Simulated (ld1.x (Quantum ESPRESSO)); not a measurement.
# Pa, ultrasoft: a sweep of the rcutus of the s waves

One potential is built and tested. Then the rcutus of the s waves is changed, to learn what it costs or gains.

Program: ld1.x (Quantum ESPRESSO) 7.5. Reference atom: PW91, fully relativistic, spherical and spin-unpolarised. All values are calculated.

**1. The design**

Typed settings, in words:

| Property | Result |
| --- | --- |
| element | protactinium (Pa, Z = 91) |
| type | ultrasoft |
| frozen core | [Xe] 4f14 5d10 |
| valence charge | 13 |
| reference configuration | 5f2 6s2 6p6 6d2 7s1 7p0 |
| partial waves | 6s (bound): rcut 1.90, rcutus 2.10 bohr; 7s (bound): rcut 1.90, rcutus 2.10 bohr; 6p (bound): rcut 2.40, rcutus 3.10 bohr; 7p (bound, empty): rcut 2.40, rcutus 3.10 bohr; 6d (bound): rcut 2.35, rcutus 2.70 bohr; 6d channel at 2.65 Ry: rcut 2.35, rcutus 2.70 bohr; 5f (bound): rcut 1.20, rcutus 1.65 bohr; 5f channel at 0.5 Ry: rcut 1.20, rcutus 1.65 bohr |
| local potential | all-electron potential smoothed inside 1.50 bohr (lloc = -1) |
| core correction | a·sin(br)/r model core inside 1.10 bohr |
| augmentation charge | PSQ, radius 1.10 bohr |

The outer shells as boxes (Hund's rule for the drawing; the calculation is spin-unpolarised):

```
[Xe] core
4f [↑↓][↑↓][↑↓][↑↓][↑↓][↑↓][↑↓]
5d [↑↓][↑↓][↑↓][↑↓][↑↓]
5f [↑ ][↑ ][  ][  ][  ][  ][  ]
6s [↑↓]
6p [↑↓][↑↓][↑↓]
6d [↑ ][↑ ][  ][  ][  ]
7s [↑ ]
7p [  ][  ][  ]
```

The nodes and maxima of the atom's own shells, from an earlier all-electron run, set the scale for the radii.

All-electron outer shells of the reference configuration (PW91, scalar-relativistic, ld1.x):

```csv
shell,level (eV),outermost node (bohr),outermost maximum (bohr)
5p,-196.18,0.41,0.71
5d,-92.34,0.43,0.82
6s,-44.89,0.80,1.39
6p,-21.67,0.91,1.65
7s,-3.88,1.80,3.58
6d,-1.96,1.10,2.49
5f,-1.62,0.45,1.11
7p,-1.07,2.28,5.22
```

**2. Generation of the first potential**

Input file Pa.in:

```
 &input
   title='Pa', zed=91., rel=2, dft='PW91', iswitch=3,
   config='[Rn] 5f2 6d2 7s1 7p0', rel_dist='average',
   nld=7, rlderiv=3.35, eminld=-5.0, emaxld=5.0, deld=0.02
 /
 &inputp
   pseudotype=3, tm=.true., lloc=-1, rcloc=1.50,
   nlcc=.true., rcore=1.10,
   which_augfun='PSQ', rmatch_augfun=1.10,
   file_pseudopw='Pa.UPF', file_wfcaegen='ae.wfc', file_wfcncgen='nc.wfc', file_beta='beta', file_chi='chi', file_wfcusgen='us.wfc'
 /
8
6S  1  0   2.00   0.00  1.90  2.10  0.0
7S  2  0   1.00   0.00  1.90  2.10  0.0
6P  2  1   6.00   0.00  2.40  3.10  0.0
7P  3  1   0.00   0.00  2.40  3.10  0.0
6D  3  2   2.00   0.00  2.35  2.70  0.0
6D  3  2   0.00   2.65  2.35  2.70  0.0
5F  4  3   2.00   0.00  1.20  1.65  0.0
5F  4  3   0.00   0.50  1.20  1.65  0.0
 &test
   configts(1)='5f2 6s2 6p6 6d2 7s1 7p0'
 /
```

Started as:

```console
$ ld1.x < Pa.in > Pa.out
```

The output, Pa.out (without the banner and most projector matrices):

```text
     Program LD1 v.7.5
 classical turning point too close to mesh           7           0          -1
 classical turning point too close to mesh           7           1           1
 classical turning point too close to mesh           7           1          -2
 state nlj           5           3   2.5000000000000000       not converged
 state nlj           5           3   3.5000000000000000       not converged
 state nlj           6           2   1.5000000000000000       not converged
 state nlj           6           2   2.5000000000000000       not converged
 state nlj           7           1   1.5000000000000000       not converged
 classical turning point too close to mesh           7           1           1
     --------------------------- All-electron run ----------------------------

     Pa
     dirac relativistic calculation

     atomic number is 91.00
     dft =PW91   lsd =0 sic =0 latt =0  beta=0.20 tr2=1.0E-14
     Exchange-correlation= PW91
                           (   1   4   2   2   0   0   0)
     mesh =1291 r(mesh) = 100.90107 a.u. xmin = -7.00 dx = 0.01250
     1 Ry =  13.60569312 eV, c = 137.03599908

     n l j   nl                  e(Ry)          e(Ha)          e(eV)
     Spin orbit split results
     1 0 0.5 1S 1( 2.00)     -8290.7321     -4145.3660   -112801.1564
     2 0 0.5 2S 1( 2.00)     -1541.8111      -770.9056    -20977.4093
     2 1 0.5 2P 1( 2.00)     -1485.8594      -742.9297    -20216.1477
     2 1 1.5 2P 1( 4.00)     -1219.1734      -609.5867    -16587.6993
     3 0 0.5 3S 1( 2.00)      -387.6086      -193.8043     -5273.6836
     3 1 0.5 3P 1( 2.00)      -362.2623      -181.1312     -4928.8298
     3 1 1.5 3P 1( 4.00)      -300.9940      -150.4970     -4095.2320
     4 0 0.5 4S 1( 2.00)       -97.9508       -48.9754     -1332.6890
     4 1 0.5 4P 1( 2.00)       -86.5857       -43.2929     -1178.0591
     4 1 1.5 4P 1( 4.00)       -70.7028       -35.3514      -961.9601
     3 2 1.5 3D 1( 4.00)      -260.8328      -130.4164     -3548.8109
     3 2 2.5 3D 1( 6.00)      -248.3384      -124.1692     -3378.8157
     5 0 0.5 5S 1( 2.00)       -21.5050       -10.7525      -292.5906
     5 1 0.5 5P 1( 2.00)       -17.1421        -8.5711      -233.2306
     5 1 1.5 5P 1( 4.00)       -13.4445        -6.7222      -182.9213
     4 2 1.5 4D 1( 4.00)       -52.5943       -26.2971      -715.5813
     4 2 2.5 4D 1( 6.00)       -49.6666       -24.8333      -675.7482
     6 0 0.5 6S 1( 2.00)        -3.2827        -1.6413       -44.6631
     5 2 1.5 5D 1( 4.00)        -7.0782        -3.5391       -96.3033
     5 2 2.5 5D 1( 6.00)        -6.5331        -3.2666       -88.8879
     4 3 2.5 4F 1( 6.00)       -25.8919       -12.9459      -352.2767
     4 3 3.5 4F 1( 8.00)       -25.1372       -12.5686      -342.0095
     6 1 0.5 6P 1( 2.00)        -2.0403        -1.0202       -27.7598
     6 1 1.5 6P 1( 4.00)        -1.4443        -0.7221       -19.6504
     5 3 2.5 5F 1( 0.86)        -0.1412        -0.0706        -1.9216
     5 3 3.5 5F 1( 1.14)        -0.0908        -0.0454        -1.2353
     6 2 1.5 6D 1( 0.80)        -0.1642        -0.0821        -2.2341
     6 2 2.5 6D 1( 1.20)        -0.1328        -0.0664        -1.8072
     7 0 0.5 7S 1( 1.00)        -0.2863        -0.1432        -3.8955
     7 1 0.5 7P 1( 0.00)        -0.1063        -0.0532        -1.4465
     7 1 1.5 7P 1( 0.00)        -0.0716        -0.0358        -0.9740
     Averaged results
     1 0     1S 1( 2.00)     -8290.7321     -4145.3660   -112801.1564
     2 0     2S 1( 2.00)     -1541.8111      -770.9056    -20977.4093
     2 1     2P 1( 6.00)     -1308.0688      -654.0344    -17797.1821
     3 0     3S 1( 2.00)      -387.6086      -193.8043     -5273.6836
     3 1     3P 1( 6.00)      -321.4168      -160.7084     -4373.0979
     4 0     4S 1( 2.00)       -97.9508       -48.9754     -1332.6890
     4 1     4P 1( 6.00)       -75.9971       -37.9985     -1033.9931
     3 2     3D 1(10.00)      -253.3361      -126.6681     -3446.8138
     5 0     5S 1( 2.00)       -21.5050       -10.7525      -292.5906
     5 1     5P 1( 6.00)       -14.6770        -7.3385      -199.6910
     4 2     4D 1(10.00)       -50.8376       -25.4188      -691.6814
     6 0     6S 1( 2.00)        -3.2827        -1.6413       -44.6631
     5 2     5D 1(10.00)        -6.7511        -3.3756       -91.8540
     4 3     4F 1(14.00)       -25.4606       -12.7303      -346.4097
     6 1     6P 1( 6.00)        -1.6430        -0.8215       -22.3535
     5 3     5F 1( 2.00)        -0.1124        -0.0562        -1.5294
     6 2     6D 1( 2.00)        -0.1454        -0.0727        -1.9779
     7 0     7S 1( 1.00)        -0.2863        -0.1432        -3.8955
     7 1     7P 1( 0.00)        -0.0832        -0.0416        -1.1315

     final scf error:  8.5E-15 reached in  41 iterations

     Etot =  -54608.401359 Ry,  -27304.200679 Ha, -742985.150823 eV

     Ekin =   66625.024517 Ry,   33312.512258 Ha,  906479.637887 eV
     Encl = -140706.083079 Ry,  -70353.041540 Ha,-1914403.786912 eV
     Eh   =   20415.544167 Ry,   10207.772083 Ha,  277767.628872 eV
     Exc  =    -942.886963 Ry,    -471.443482 Ha,  -12828.630669 eV

     normalization and overlap integrals

     s(1S/1S) =  1.000000  <r> =   0.0139  <r2> =    0.0003  r(max) =   0.0082
     s(2S/2S) =  1.000000  <r> =   0.0574  <r2> =    0.0040  r(max) =   0.0492
     s(2P/2P) =  1.000000  <r> =   0.0466  <r2> =    0.0028  r(max) =   0.0360
     s(2P/2P) =  1.000000  <r> =   0.0567  <r2> =    0.0039  r(max) =   0.0440
     s(3S/3S) =  1.000000  <r> =   0.1495  <r2> =    0.0257  r(max) =   0.1390
     s(3P/3P) =  1.000000  <r> =   0.1406  <r2> =    0.0232  r(max) =   0.1289
     s(3P/3P) =  1.000000  <r> =   0.1588  <r2> =    0.0293  r(max) =   0.1461
     s(4S/4S) =  1.000000  <r> =   0.3256  <r2> =    0.1198  r(max) =   0.3093
     s(4P/4P) =  1.000000  <r> =   0.3242  <r2> =    0.1198  r(max) =   0.3055
     s(4P/4P) =  1.000000  <r> =   0.3605  <r2> =    0.1477  r(max) =   0.3419
     s(3D/3D) =  1.000000  <r> =   0.1370  <r2> =    0.0220  r(max) =   0.1138
     s(3D/3D) =  1.000000  <r> =   0.1424  <r2> =    0.0237  r(max) =   0.1181
     s(5S/5S) =  1.000000  <r> =   0.6825  <r2> =    0.5208  r(max) =   0.6467
     s(5P/5P) =  1.000000  <r> =   0.7115  <r2> =    0.5686  r(max) =   0.6631
     s(5P/5P) =  1.000000  <r> =   0.7908  <r2> =    0.7019  r(max) =   0.7420
     s(4D/4D) =  1.000000  <r> =   0.3579  <r2> =    0.1476  r(max) =   0.3293
     s(4D/4D) =  1.000000  <r> =   0.3688  <r2> =    0.1566  r(max) =   0.3376
     s(6S/6S) =  1.000000  <r> =   1.5134  <r2> =    2.5596  r(max) =   1.3863
     s(5D/5D) =  1.000000  <r> =   0.8912  <r2> =    0.9025  r(max) =   0.7998
     s(5D/5D) =  1.000000  <r> =   0.9197  <r2> =    0.9612  r(max) =   0.8304
     s(4F/4F) =  1.000000  <r> =   0.3597  <r2> =    0.1518  r(max) =   0.2906
     s(4F/4F) =  1.000000  <r> =   0.3651  <r2> =    0.1563  r(max) =   0.2942
     s(6P/6P) =  1.000000  <r> =   1.7006  <r2> =    3.2541  r(max) =   1.5131
     s(6P/6P) =  1.000000  <r> =   1.9445  <r2> =    4.2651  r(max) =   1.7145
     s(5F/5F) =  1.000000  <r> =   1.6183  <r2> =    3.4262  r(max) =   1.1070
     s(5F/5F) =  1.000000  <r> =   1.7002  <r2> =    3.8762  r(max) =   1.1209
     s(6D/6D) =  1.000000  <r> =   3.3403  <r2> =   13.5100  r(max) =   2.4330
     s(6D/6D) =  1.000000  <r> =   3.5974  <r2> =   15.7883  r(max) =   2.5900
     s(7S/7S) =  1.000000  <r> =   4.2185  <r2> =   20.1910  r(max) =   3.5846
     s(7P/7P) =  1.000000  <r> =   5.7887  <r2> =   38.7054  r(max) =   4.6606
     s(7P/7P) =  1.000000  <r> =   6.8356  <r2> =   53.6879  r(max) =   5.4829

     ------------------------ End of All-electron run ------------------------

     --------------------- Generating US pseudopotential ---------------------

      Generating local potential from pseudized AE potential:
      Matching radius rcloc =   1.5000

      Local pseudo, rcloc= 1.513 Estimated cut-off energy=    10.90 Ry

      Computing core charge for nlcc:

       r > 1.11 : true rho core
       r < 1.11 : rho core = a sin(br)/r    a=  24.33  b=   2.39

      Integrated core pseudo-charge :  14.96

     Fully relativistic calculation: |psi|^2

     Wfc 6S LC norm =  0.99972438 SC norm =  0.00027560 missing  0.00000002

     Wfc 7S LC norm =  0.99996657 SC norm =  0.00003175 missing  0.00000168

     Wfc 6P LC norm =  0.99978259 SC norm =  0.00021737 missing  0.00000004

     Wfc 6P LC norm =  0.99983335 SC norm =  0.00016632 missing  0.00000033

     Wfc 7P LC norm =  0.99998352 SC norm =  0.00001616 missing  0.00000031

     Wfc 7P LC norm =  0.99998856 SC norm =  0.00000979 missing  0.00000165

     Wfc 6D LC norm =  0.99994289 SC norm =  0.00005706 missing  0.00000005

     Wfc 6D LC norm =  0.99995071 SC norm =  0.00004568 missing  0.00000362

     Wfc 5F LC norm =  0.99974345 SC norm =  0.00025655 missing  0.00000001

     Wfc 5F LC norm =  0.99975909 SC norm =  0.00024010 missing  0.00000081
      Wfc-us  6S rcutus= 2.094  Estimated cut-off energy=    12.20 Ry
      Wfc-us  7S rcutus= 2.094  Estimated cut-off energy=    22.99 Ry
      Wfc-us  6P rcutus= 3.124  Estimated cut-off energy=     9.10 Ry
      Wfc-us  6P rcutus= 3.124  Estimated cut-off energy=     8.84 Ry
      Wfc-us  7P rcutus= 3.124  Estimated cut-off energy=    16.96 Ry
      Wfc-us  7P rcutus= 3.124  Estimated cut-off energy=    16.33 Ry
      Wfc-us  6D rcutus= 2.689  Estimated cut-off energy=    15.50 Ry
      Wfc-us  6D rcutus= 2.689  Estimated cut-off energy=    15.40 Ry
      Wfc-us  6D rcutus= 2.689  Estimated cut-off energy=    27.62 Ry
      Wfc-us  6D rcutus= 2.689  Estimated cut-off energy=    26.90 Ry
      Wfc-us  5F rcutus= 1.631  Estimated cut-off energy=    58.80 Ry
      Wfc-us  5F rcutus= 1.631  Estimated cut-off energy=    58.68 Ry
      Wfc-us  5F rcutus= 1.631  Estimated cut-off energy=    61.74 Ry
      Wfc-us  5F rcutus= 1.631  Estimated cut-off energy=    61.19 Ry

     Q pseudized with Bessel functions
     Expected ecutrho=     445.2321 due to l1=  3   l2=  3

     ------------------- End of pseudopotential generation -------------------

 classical turning point too close to mesh           7           0          -1
 classical turning point too close to mesh           7           1           1
 classical turning point too close to mesh           7           1          -2
 state nlj           5           3   2.5000000000000000       not converged
 state nlj           5           3   3.5000000000000000       not converged
 state nlj           6           2   1.5000000000000000       not converged
 state nlj           6           2   2.5000000000000000       not converged
 state nlj           7           1   1.5000000000000000       not converged
 classical turning point too close to mesh           7           1           1
     [... the all-electron block is printed once more ...]


     Computing logarithmic derivative in   3.34648
     Message from routine run_pseudo:
     Warning: convergence not achieved
     Computing logarithmic derivative in   3.34648
     Computing the partial wave expansion
     R is outside the sphere for l=    0 j= 0.50
     R is outside the sphere for l=    0 j= 0.50
     R is outside the sphere for l=    1 j= 0.50
     R is outside the sphere for l=    1 j= 0.50
     R is outside the sphere for l=    1 j= 1.50
     R is outside the sphere for l=    1 j= 1.50
     R is outside the sphere for l=    2 j= 1.50
     R is outside the sphere for l=    2 j= 1.50
     R is outside the sphere for l=    2 j= 2.50
     R is outside the sphere for l=    2 j= 2.50
     R is outside the sphere for l=    3 j= 2.50
     R is outside the sphere for l=    3 j= 2.50
     R is outside the sphere for l=    3 j= 3.50
     R is outside the sphere for l=    3 j= 3.50

     ---------------------- Testing the pseudopotential ----------------------

     Pa
     dirac relativistic calculation

     atomic number is 91.00   valence charge is 13.00
     dft =PW91   lsd =0 sic =0 latt =0  beta=0.20 tr2=1.0E-14
     mesh =1291 r(mesh) = 100.90107 xmin = -7.00 dx = 0.01250

     n l  j  nl             e AE (Ry)       e PS (Ry)    De AE-PS (Ry)
     4 3 2.5 5F   1( 0.86)       -0.14123       -0.14121       -0.00002
     4 3 3.5 5F   1( 1.14)       -0.09079       -0.09079        0.00001
     1 0 0.5 6S   1( 2.00)       -3.28268       -3.28268       -0.00000
     2 1 0.5 6P   1( 2.00)       -2.04031       -2.04031       -0.00000
     2 1 1.5 6P   1( 4.00)       -1.44428       -1.44428       -0.00000
     3 2 1.5 6D   1( 0.80)       -0.16420       -0.16420       -0.00000
     3 2 2.5 6D   1( 1.20)       -0.13282       -0.13283        0.00000
     2 0 0.5 7S   1( 1.00)       -0.28631       -0.28631       -0.00000
     3 1 0.5 7P   1( 0.00)       -0.10631       -0.10631       -0.00000
     3 1 1.5 7P   1( 0.00)       -0.07159       -0.07159       -0.00000

     eps = 1.1E-13  iter =201

     Etot =  -54608.401359 Ry,  -27304.200679 Ha, -742985.150823 eV
     Etotps =  -117.106857 Ry,     -58.553429 Ha,   -1593.319960 eV

     Ekin =      28.425005 Ry,      14.212503 Ha,     386.741898 eV
     Encl =    -202.485980 Ry,    -101.242990 Ha,   -2754.962112 eV
     Ehrt =      72.761563 Ry,      36.380782 Ha,     989.971500 eV
     Ecxc =     -44.070018 Ry,     -22.035009 Ha,    -599.603140 eV
     (Ecc =     -29.459161 Ry,     -14.729580 Ha,    -400.812299 eV)
     Epseu=      28.262573 Ry,      14.131286 Ha,     384.531894 eV

     ---------------------- End of pseudopotential test ----------------------
```

It took 11 s on 1 thread, shared host. This counts the later configuration tests of the new file too.

**3. Transferability test**

Input file Pa.test.in:

```
 &input
   title='Pa', zed=91., rel=2, dft='PW91', iswitch=2,
   config='[Rn] 5f2 6d2 7s1 7p0', rel_dist='average'
 /
 &test
   file_pseudo='Pa.UPF', nconf=8,
   configts(1)='5f2 6s2 6p6 6d2 7s1 7p0',
   configts(2)='5f2 6s2 6p6 6d1 7s2 7p0',
   configts(3)='5f2 6s2 6p6 6d1 7s1 7p0',
   configts(4)='5f2 6s2 6p6 6d1 7s0 7p0',
   configts(5)='5f2 6s2 6p6 6d1 7s1.5 7p0',
   configts(6)='5f2 6s2 6p6 6d2 7s0 7p0',
   configts(7)='5f2 6s2 6p6 6d0 7s2 7p1',
   configts(8)='5f2 6s2 6p6 6d1 7s0 7p1'
 /
```

Started as:

```console
$ ld1.x < Pa.test.in > Pa.test.out
```

Pa.test.out, the pseudopotential blocks:

```text
     ---------------------- Testing the pseudopotential ----------------------

     Pa
     dirac relativistic calculation

     atomic number is 91.00   valence charge is 13.00
     dft =PW91   lsd =0 sic =0 latt =0  beta=0.20 tr2=1.0E-14
     mesh =1291 r(mesh) = 100.90107 xmin = -7.00 dx = 0.01250

     n l  j  nl             e AE (Ry)       e PS (Ry)    De AE-PS (Ry)
     4 3 2.5 5F   1( 0.86)       -0.14123       -0.14121       -0.00002
     4 3 3.5 5F   1( 1.14)       -0.09079       -0.09079        0.00001
     1 0 0.5 6S   1( 2.00)       -3.28268       -3.28268       -0.00000
     2 1 0.5 6P   1( 2.00)       -2.04031       -2.04031       -0.00000
     2 1 1.5 6P   1( 4.00)       -1.44428       -1.44428       -0.00000
     3 2 1.5 6D   1( 0.80)       -0.16420       -0.16420       -0.00000
     3 2 2.5 6D   1( 1.20)       -0.13282       -0.13283        0.00000
     2 0 0.5 7S   1( 1.00)       -0.28631       -0.28631       -0.00000
     3 1 0.5 7P   1( 0.00)       -0.10631       -0.10631       -0.00000
     3 1 1.5 7P   1( 0.00)       -0.07159       -0.07159       -0.00000

     eps = 6.1E-15  iter =187

     Etot =  -54608.401359 Ry,  -27304.200679 Ha, -742985.150824 eV
     Etotps =  -117.106857 Ry,     -58.553429 Ha,   -1593.319961 eV

     Ekin =      28.425004 Ry,      14.212502 Ha,     386.741887 eV
     Encl =    -202.485979 Ry,    -101.242990 Ha,   -2754.962096 eV
     Ehrt =      72.761563 Ry,      36.380782 Ha,     989.971499 eV
     Ecxc =     -44.070018 Ry,     -22.035009 Ha,    -599.603139 eV
     (Ecc =     -29.459161 Ry,     -14.729580 Ha,    -400.812299 eV)
     Epseu=      28.262573 Ry,      14.131286 Ha,     384.531889 eV

     ---------------------- End of pseudopotential test ----------------------

     ---------------------- Testing the pseudopotential ----------------------

     Pa
     [...]
     n l  j  nl             e AE (Ry)       e PS (Ry)    De AE-PS (Ry)
     4 3 2.5 5F   1( 0.86)       -0.19698       -0.19125       -0.00574  !
     4 3 3.5 5F   1( 1.14)       -0.14576       -0.14103       -0.00473
     1 0 0.5 6S   1( 2.00)       -3.34337       -3.31645       -0.02692  !
     2 1 0.5 6P   1( 2.00)       -2.09836       -2.07951       -0.01884  !
     2 1 1.5 6P   1( 4.00)       -1.49803       -1.48854       -0.00950  !
     3 2 1.5 6D   1( 0.40)       -0.19818       -0.19293       -0.00525  !
     3 2 2.5 6D   1( 0.60)       -0.16417       -0.16302       -0.00116
     2 0 0.5 7S   1( 2.00)       -0.30956       -0.30932       -0.00024
     3 1 0.5 7P   1( 0.00)       -0.11943       -0.12324        0.00381
     3 1 1.5 7P   1( 0.00)       -0.07953       -0.07950       -0.00003

     eps = 9.5E-15  iter =149

     Etot =  -54608.537956 Ry,  -27304.268978 Ha, -742987.009328 eV
     Etotps =  -117.245482 Ry,     -58.622741 Ha,   -1595.206054 eV
     dEtot_ae =      -0.136598 Ry
     dEtot_ps =      -0.138625 Ry,   Delta E=       0.002028 Ry

     [...]
     ---------------------- End of pseudopotential test ----------------------
```

6 tests gave no usable energy difference (5f2 6s2 6p6 6d1 7s1 7p0; 5f2 6s2 6p6 6d1 7s0 7p0; 5f2 6s2 6p6 6d1 7s1.5 7p0; 5f2 6s2 6p6 6d2 7s0 7p0; others); the test run stopped with "negative rho".

The tests as a table, with energies relative to 5f2 6s2 6p6 6d2 7s1 7p0. The frozen-core shift comes from a second all-electron run, not shown, with the core orbitals held at their reference shape; it is that run's ΔE less the relaxed one.

| valence configuration | charge | ΔE all-electron (eV) | error AE − PS (meV) | frozen-core shift (meV) |
| --- | --- | --- | --- | --- |
| 5f2 6s2 6p6 6d1 7s2 7p0 | 0 | -1.859 | +28 | +0.3 |

**4. Logarithmic derivatives**

Taken from the files of the generation run. The phase is arctan(r·u′/u) with u = r·R, unwrapped, with energies in Ry. A pole is an energy at which the radial function vanishes at the test radius. The pseudo phase is shifted by a multiple of π to meet the all-electron one at the reference energy. Levels narrower than the energy grid can be missing from the poles. Left out: p1/2, p3/2, d3/2, where the overlap operator is not positive , so their phases aren't trusted. The last column is the largest difference on the grid between −1 and +1 Ry.

```tsv
channel	radius (bohr)	reference (Ry)	poles AE	poles PS	window around the reference with phases within 0.05 rad (Ry)	largest difference near zero (rad)
s	3.35	-0.29	-3.25, 1.71	-3.25, 1.70	below 4.0	0.000
d5/2	3.35	-0.13	0.66	0.66	the whole range	0.000
f5/2	3.35	-0.14	-0.05, 3.21	-0.05, 3.21	the whole range	0.000
f7/2	3.35	-0.09	0.01, 3.26	0.01, 3.26	the whole range	0.000
```

Phases (rad) along the scan:

| E (Ry) | d5/2 AE | d5/2 PS | f7/2 AE | f7/2 PS |
| --- | --- | --- | --- | --- |
| -5.00 | 1.434 | 1.434 | 1.442 | 1.442 |
| -4.48 | 1.425 | 1.425 | 1.435 | 1.435 |
| -3.96 | 1.415 | 1.415 | 1.427 | 1.427 |
| -3.44 | 1.403 | 1.403 | 1.418 | 1.418 |
| -2.92 | 1.387 | 1.386 | 1.406 | 1.406 |
| -2.40 | 1.364 | 1.364 | 1.391 | 1.391 |
| -1.88 | 1.331 | 1.331 | 1.371 | 1.371 |
| -1.36 | 1.273 | 1.272 | 1.342 | 1.342 |
| -0.84 | 1.136 | 1.136 | 1.289 | 1.289 |
| -0.32 | 0.380 | 0.380 | 1.072 | 1.072 |
| 0.20 | -1.330 | -1.330 | -1.764 | -1.764 |
| 0.72 | -1.588 | -1.588 | -1.995 | -1.995 |
| 1.24 | -1.705 | -1.705 | -2.581 | -2.581 |
| 1.76 | -1.831 | -1.831 | -4.080 | -4.080 |
| 2.28 | -2.109 | -2.110 | -4.505 | -4.505 |
| 2.80 | -3.365 | -3.365 | -4.643 | -4.643 |
| 3.32 | -4.320 | -4.321 | -4.720 | -4.720 |
| 3.84 | -4.530 | -4.532 | -4.783 | -4.781 |
| 4.36 | -4.617 | -4.621 | -4.855 | -4.851 |
| 4.88 | -4.669 | -4.674 | -4.981 | -4.968 |

(Continued in part 2 of 2.)
